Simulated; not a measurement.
Run this with the program, Python API and show what comes out.

`run_energy.py`:
```python
# -*- coding: utf-8 -*-
import json
import logging
import sys

import dft as az
import numpy as np

logging.basicConfig(stream=sys.stdout, format="[%(levelname)s] %(message)s")
log = logging.getLogger("calc")
log.setLevel(logging.INFO)

BASIS_SET = "def2-TZVP"
FUNCTIONAL = "r2SCAN"

molecule = (
    az.Crystal.molecule()
    .atom("C", [-1.9636, 0.6841, -0.1879])
    .atom("N", [-1.3725, 0.2146, -1.4015])
    .atom("C", [-0.3237, -0.4812, -1.3333])
    .atom("Si", [0.7702, -0.9893, 0.1847])
    .atom("C", [1.8262, 0.3422, 0.7528])
    .atom("H", [-2.3454, -0.065, 0.4559])
    .atom("H", [-1.3329, 1.4178, 0.3529])
    .atom("H", [-2.8644, 1.312, -0.4973])
    .atom("H", [0.1523, -0.8308, -2.2198])
    .atom("H", [1.5182, -2.1977, -0.1091])
    .atom("H", [-0.2145, -1.3882, 1.329])
    .atom("H", [2.5501, 0.6454, 0.0031])
    .atom("H", [1.2095, 1.2679, 1.0405])
    .atom("H", [2.3776, 0.0391, 1.6587])
)

setup = molecule.calculation().basis(gaussian=BASIS_SET).functional(FUNCTIONAL).forces()
res = setup.run()
rep = res.report

log.info("reference energy %16.6f eV" % rep["reference_energy_ev"])
log.info("total energy     %16.6f eV" % rep["free_energy_ev"])
print("occupied orbitals outside the frozen core (up, down):", rep["n_occupied"], " frozen:", rep["n_frozen"], " virtual:", rep["n_virtual"])

state = rep["mean_field"]["state"]
log.info(f"mean field: {state['energy']['hartree']:.7f} Ha, <S^2> = {abs(state['spin_squared']):.4f}, stability: {state.get('stability', {}).get('kind')}")

symbols = [site.symbol for site in molecule.cartesian_sites]
forces = np.array(rep["forces_ev_ang"])
print("largest force", round(float(np.linalg.norm(forces, axis=1).max()), 4), "eV/A, rms", round(float(np.sqrt((forces ** 2).mean())), 4))

charges = rep["charge_distribution"]
print("dipole moment", round(4.803205 * float(np.linalg.norm(charges["dipole_moment_e_ang"])), 3), "D")
print("Mulliken:", [(s, round(q, 3)) for s, q in zip(symbols, charges["mulliken_charges_e"])])
with open("c3h9nsi.json", "w") as handle:
    json.dump({k: rep[k] for k in ("free_energy_ev", "reference_energy_ev", "n_occupied", "n_virtual")}, handle, indent=1)
```

Running `python run_energy.py` prints:
```text
[INFO] reference energy    -12622.668299 eV
[INFO] total energy        -12622.668299 eV
occupied orbitals outside the frozen core (up, down): [24, 24]  frozen: 0  virtual: [191, 191]
[INFO] mean field: -463.8745040 Ha, <S^2> = 0.0000, stability: minimum
largest force 3.3504 eV/A, rms 0.9893
dipole moment 1.951 D
Mulliken: [('C', -0.21), ('N', -0.211), ('C', -0.126), ('Si', 0.224), ('C', -0.436), ('H', 0.132), ('H', 0.102), ('H', 0.113), ('H', 0.105), ('H', -0.04), ('H', -0.051), ('H', 0.135), ('H', 0.128), ('H', 0.136)]
```

It writes `c3h9nsi.json`:
```json
{
 "free_energy_ev": -12622.668299341769,
 "reference_energy_ev": -12622.668299341769,
 "n_occupied": [
  24,
  24
 ],
 "n_virtual": [
  191,
  191
 ]
}
```

Notes:
- Total energies depend on the basis set; only differences at equal settings carry meaning.
- The geometry is a force-field or estimated start, not a minimum of this method, and the basis set is short of its limit.
- Run time: 8.8 s on 1 thread of Intel(R) Xeon(R) Platinum 8488C (Sapphire Rapids), on a shared host, peak memory 0.36 GiB.

(A comment or docstring line of the script was reworded after the run, the code is as it ran; lines on the test bed's own set-up are left out of the output.)
